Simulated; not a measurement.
# O4Ru: harmonic frequencies at the relaxed geometry

A script is to give harmonic frequencies at the relaxed geometry; the system is O4Ru. SMILES: O=[Ru](=O)(=O)=O.

Program: the Python package of the program. Level of theory: CAM-B3LYP/def2-SVP. These are calculated values, not measurements.

## 1. The structure

Bond lengths: O1–Ru2 1.923 Å, Ru2–O3 1.809 Å, Ru2–O4 1.748 Å, Ru2–O5 2.049 Å. Angles: O1–Ru2–O3 107.0°, O1–Ru2–O4 101.9°, O1–Ru2–O5 91.6°, O3–Ru2–O4 111.1°, O3–Ru2–O5 106.1°, O4–Ru2–O5 134.2°.

No structure file is read: the coordinates are typed or built in the script.

## 2. The code

freq_o4ru.py reads:

```python
import itertools

import dft as az
from ase import Atoms
from ase.data import atomic_numbers, covalent_radii
from ase.thermochemistry import IdealGasThermo
import numpy as np


def main() -> None:
    geometry_ang = [
        ("O", (0.6177, -1.0875, 1.1964)),
        ("Ru", (-0.1291, 0.0262, -0.1824)),
        ("O", (-0.8583, 1.4637, 0.638)),
        ("O", (-1.3657, -1.0124, -0.8524)),
        ("O", (1.7355, 0.6099, -0.7996)),
    ]
    geometry = az.Crystal.molecule()
    for symbol, xyz in geometry_ang:
        geometry = geometry.atom(symbol, xyz)

    model = (
        geometry.calculation()
        .basis(gaussian="def2-SVP")
        .functional("cam_b3lyp")
        .accuracy("medium")
    )
    symbols = [site.symbol for site in geometry.cartesian_sites]
    start = np.array([site.position_ang for site in geometry.cartesian_sites], dtype=float)
    data = model.relax(force_tolerance=0.003).run(threads=1).report
    end = np.array(data["positions_ang"])

    radius = [covalent_radii[atomic_numbers[s]] for s in symbols]
    span = lambda where, i, j: np.linalg.norm(where[i] - where[j])
    bonded = [(i, j) for i, j in itertools.combinations(range(len(symbols)), 2) if min(span(start, i, j), span(end, i, j)) < 1.2 * (radius[i] + radius[j])]
    print("pair        before    after (A)")
    for i, j in bonded:
        print(f"{symbols[i]}{i}-{symbols[j]}{j}".ljust(10), f"{span(start, i, j):8.4f} {span(end, i, j):8.4f}")

    minimum = az.Crystal.molecule()
    for symbol, place in zip(symbols, end):
        minimum = minimum.atom(symbol, place.tolist())
    vibrating = (
        minimum.calculation()
        .basis(gaussian="def2-SVP")
        .functional("cam_b3lyp")
        .accuracy("medium")
        .phonons(temperatures=(298.15, 498.15, 100))
    )
    vib = vibrating.run(threads=1).report["vibrations"]
    sums = vib["harmonic_sums"]
    modes = [m["omega_inv_cm"] for m in sums["modes_at_gamma"] if m["rigid_motion"] == "no"]
    print("frequencies (1/cm):", " ".join(f"{w:.0f}" for w in modes))
    print("imaginary modes:", sum(w < 0 for w in modes), " zero-point energy:", round(sums["zero_point_energy_ev"], 4), "eV")
    gas = IdealGasThermo(vib_energies=[w / 8065.544 for w in modes if w > 0], geometry="linear" if len(modes) == 3 * len(symbols) - 5 else "nonlinear",
                         atoms=Atoms(symbols, positions=end), symmetrynumber=1, spin=0.0)
    print(f"H(298 K) - E = {gas.get_enthalpy(298.15, verbose=False):.4f} eV")
    print(f"S(298 K, 1 bar) = {96485.33 * gas.get_entropy(298.15, 1e5, verbose=False):.1f} J/(mol K) with symmetry number 1")


if __name__ == "__main__":
    main()
```

## 3. What the engine is handed

The package turns the script's settings into the engine's input (first run):

```yaml
crystal:
  periodic: [false, false, false]
  atoms:
    - { symbol: O, position_ang: [0.6177, -1.0875, 1.1964] }
    - { symbol: Ru, position_ang: [-0.1291, 0.0262, -0.1824] }
    - { symbol: O, position_ang: [-0.8583, 1.4637, 0.638] }
    - { symbol: O, position_ang: [-1.3657, -1.0124, -0.8524] }
    - { symbol: O, position_ang: [1.7355, 0.6099, -0.7996] }
accuracy: medium
basis:
  gaussian:
    orbitals: def2-SVP
hamiltonian:
  xc: cam_b3lyp
relax:
  f_tol: 0.003
```

## 4. The run

On the command line:

```
$ python freq_o4ru.py
```

Log:

```text
pair        before    after (A)
O0-Ru1       1.9233   1.6609
Ru1-O2       1.8086   1.6609
Ru1-O3       1.7484   1.6609
Ru1-O4       2.0490   1.6609
frequencies (1/cm): 351 351 371 371 371 1027 1040 1040 1040
imaginary modes: 0  zero-point energy: 0.3697 eV
H(298 K) - E = 0.5232 eV
S(298 K, 1 bar) = 305.1 J/(mol K) with symmetry number 1
```

It took 2.3 min on 1 thread of Arm Neoverse V1, shared host; peak memory 0.32 GiB.

## 5. Inputs of later runs

The engine's inputs for the other runs:

Run 2, against run 1:

```diff
@@ -4,5 +4,5 @@
-    - { symbol: O, position_ang: [0.6177, -1.0875, 1.1964] }
-    - { symbol: Ru, position_ang: [-0.1291, 0.0262, -0.1824] }
-    - { symbol: O, position_ang: [-0.8583, 1.4637, 0.638] }
-    - { symbol: O, position_ang: [-1.3657, -1.0124, -0.8524] }
-    - { symbol: O, position_ang: [1.7355, 0.6099, -0.7996] }
+    - { symbol: O, position_ang: [0.5131324741410935, -0.9825311290599518, 1.2368972965379] }
+    - { symbol: Ru, position_ang: [5.281447491026106e-06, -3.339088351927386e-05, -2.0511940843511166e-05] }
+    - { symbol: O, position_ang: [-0.7545490011800084, 1.3377044512553156, 0.6321982386630642] }
+    - { symbol: O, position_ang: [-1.0659617261018393, -0.8333987380342313, -0.9632608627549837] }
+    - { symbol: O, position_ang: [1.3074729716932634, 0.47815880672238703, -0.905814160505137] }
@@ -15,2 +15,5 @@
-relax:
-  f_tol: 0.003
+phonons:
+  temperatures:
+    t_min: 298.15
+    t_max: 498.15
+    t_step: 100.0
```

## 6. What each run gave

One row for each of the 2 runs:

| run | kind of run | energy from run 2 (eV) | SCF cycles in all | CPU time (s) |
| --- | --- | --- | --- | --- |
| 1 | relaxation | 0.0000 | 83 | 32 |
| 2 | phonons | 0.0000 | 204 | 100 |

## 7. Path of the relaxation of run 1

Relaxation path:

| step | energy from step 1 (eV) | largest force component (eV/Å) |
| --- | --- | --- |
| 1 | 0.0000 | 7.1327 |
| 2 | -3.5919 | 5.4450 |
| 3 | -4.4619 | 5.4984 |
| 4 | -4.8962 | 0.0494 |
| 5 | -4.8963 | 0.0005 |

Step 1 is the start.

Before: Bond lengths: O1–Ru2 1.923 Å, Ru2–O3 1.809 Å, Ru2–O4 1.748 Å, Ru2–O5 2.049 Å. Angles: O1–Ru2–O3 107.0°, O1–Ru2–O4 101.9°, O1–Ru2–O5 91.6°, O3–Ru2–O4 111.1°, O3–Ru2–O5 106.1°, O4–Ru2–O5 134.2°.

After: Bond lengths: O1–Ru2 1.661 Å, Ru2–O3 1.661 Å, Ru2–O4 1.661 Å, Ru2–O5 1.661 Å. Angles: O1–Ru2–O3 109.5°, O1–Ru2–O4 109.5°, O1–Ru2–O5 109.5°, O3–Ru2–O4 109.5°, O3–Ru2–O5 109.5°, O4–Ru2–O5 109.5°.

## 8. Harmonic frequencies

Frequencies (cm⁻¹; negative: imaginary): 351, 351, 371, 371, 371, 1027, 1040, 1040, 1040.

## 9. Summary of results

| quantity | value |
| --- | --- |
| runs compared | 2 |
| moves of the relaxation of run 1 | 4 |
| energy gained in run 1 | 4.896 eV |
| last largest force component of run 1 | 0.0005 eV/Å |
| highest frequency | 1040 cm⁻¹ |
| imaginary modes | 0 |
| zero-point energy | 0.370 eV |

Run 1: The relaxation took 4 moves; the largest shift is 0.460 Å, of atom 5 (O). All frequencies are real, so the geometry is a minimum. The values are harmonic; measured fundamentals also hold anharmonic shifts, mostly downward for stretches. Caveats:
- The frequencies are harmonic and unscaled, in a modest basis.
- def2 sets replace the cores of elements past krypton by effective core potentials.
- The entropy takes a symmetry number of 1; a symmetric molecule's is lower by R ln(sigma).
